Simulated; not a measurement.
# CoGe: magnetic states, part 3 of 3

The task, for CoGe: relax the cell, then find which magnetic order is lowest.

DFT PBE, scalar-relativistic, plane waves, PAW for the base; runs at other levels say so in their headings and inputs. The steps go on from the part before. Steps at another level of theory say so in their titles or inputs.

## (9) Magnetic start with r2SCAN: large parallel starting moments

input.yaml reads:

```yaml
crystal:
  lattice:
    - [0.0, 2.6342140385, 2.6342140385]
    - [2.6342140385, 0.0, 2.6342140385]
    - [2.6342140385, 2.6342140385, 0.0]
  atoms:
    - { symbol: Co, position: [0.0, 0.0, 0.0], spin: 3.5 }
    - { symbol: Ge, position: [0.25, 0.25, 0.25] }
basis:
  ecutwfc: 500
kpoints:
  mp_grid: { grid: [14, 14, 14] }
hamiltonian:
  xc: r2scan
scf:
  occupations: { method: gaussian, width: 0.1 }
  lower_state_search: "off"
output:
  forces: true
  stress: true
  eigenvalues: true
  populations: true
magnetization:
  spin_polarized: true
```

Command:

```sh
$ dft run input.yaml --threads 1 --pin off --max-ram 2560MiB --backend cpu --events-out ev --progress --plain --runs-dir out
```

The log of the run, cut to the lines that bear on the results:

```text
Warning: RAYON_NUM_THREADS=1 ignored (pool sized by the plan → 1); use --threads N
[...]
Pseudopotentials: kind: paw
Pseudopotential: Co, paw, valence charge 17, recommended cutoff 500 eV (meta_gga), Co.paw
Pseudopotential: Ge, paw, valence charge 14, recommended cutoff 500 eV (meta_gga), Ge.paw
Functional definition: r2SCAN
[...]
Crystal: 2 atoms, lattice volume = 36.558 Å³
Basis set: ecut = 500 eV, 941 PW (Γ), exchange–correlation on 120×120×120 points (64 copies of the dense FFT grid, shifted against one another)
[...]
WARN: the starting moments were not kept: the SCF closed with an absolute magnetisation of 1.7e-4 μB, where they sum to 3.5 μB in size (1 site). That is at most 0.1 of that sum. Measured as dr2_m measures the in/out step, that magnetisation stands 4.0e-8 eV from none, at or under the [...]
Fermi energy:    9.615423 eV
[...]
--- Forces (eV/Å), atoms counted from 1 ---
  atom   1  Co     0.00000000     0.00000000    -0.00000000
  atom   2  Ge    -0.00000000     0.00000000     0.00000000
[...]
--- Stress (GPa, compression-positive) ---
       -3.153221       0.000000       0.000000
        0.000000      -3.153221      -0.000000
        0.000000      -0.000000      -3.153221
  P = ⅓ Tr σ = -3.1532 GPa (-31.532 kbar)
--- Band table (eV; the first three rows and the last of 208) ---
[... band rows left out ...]
[...]
--- Löwdin populations: 2 sites ---
  site symbol       q [e]    m [muB]
     0     Co     16.6408    -0.0001
     1     Ge     14.2287     0.0001
  spilling = 0.004211 (of n_electrons = 31.000000)
```

It took 2.5 min on 1 thread of Arm Neoverse V2, shared host; peak memory 0.59 GiB.

Result: -4716.5471 eV/atom at zero smearing, pressure -3.15 GPa and no gap on the mesh. The moments have vanished. The log warns that the starting moments were lost; that the state wasn't tested for a lower one.

## (10) Which state is lowest with r2SCAN

All runs keep the base geometry. Energies are extrapolated to zero smearing. The moments by site are integrated in spheres around the atoms, sized by the neighbour distance.

```
                          start                    ends  energy above the lowest (meV/atom)  site moments (μB)  gap on the mesh (eV)  pressure (GPa)  CPU time
                        no spin  non-magnetic (imposed)                                0.00               none                 metal            -3.2      14 s
large parallel starting moments            non-magnetic                                0.00     none over 0.05                 metal            -3.2   2.5 min
```

## (11) Summary of results

This closing draws on all 3 parts. Changes of volume or cell count from the first structure of part 1.

| quantity | value |
| --- | --- |
| relaxed cell (conventional) | a = 5.268 Å, b = 5.268 Å, c = 5.268 Å, α = 90.00°, β = 90.00°, γ = 90.00° |
| space group (0.01 Å) | F-43m (No. 216) |
| volume | 18.28 Å³/atom |
| formation energy (elements from runs with the same settings, not shown) | +0.49 eV/atom |
| magnetic state | non-magnetic from all starts in the table |
| magnetic state with r2SCAN | non-magnetic from all starts in the table |

In words: The cell grew by 11.3 % in volume on relaxing. All starts in the table end without moments: as far as tried, the cell is non-magnetic at this level. No start in the table with r2SCAN keeps a moment. A spin-polarised run here lost its starting moments, which speaks against magnetism, though one start doesn't rule it out.
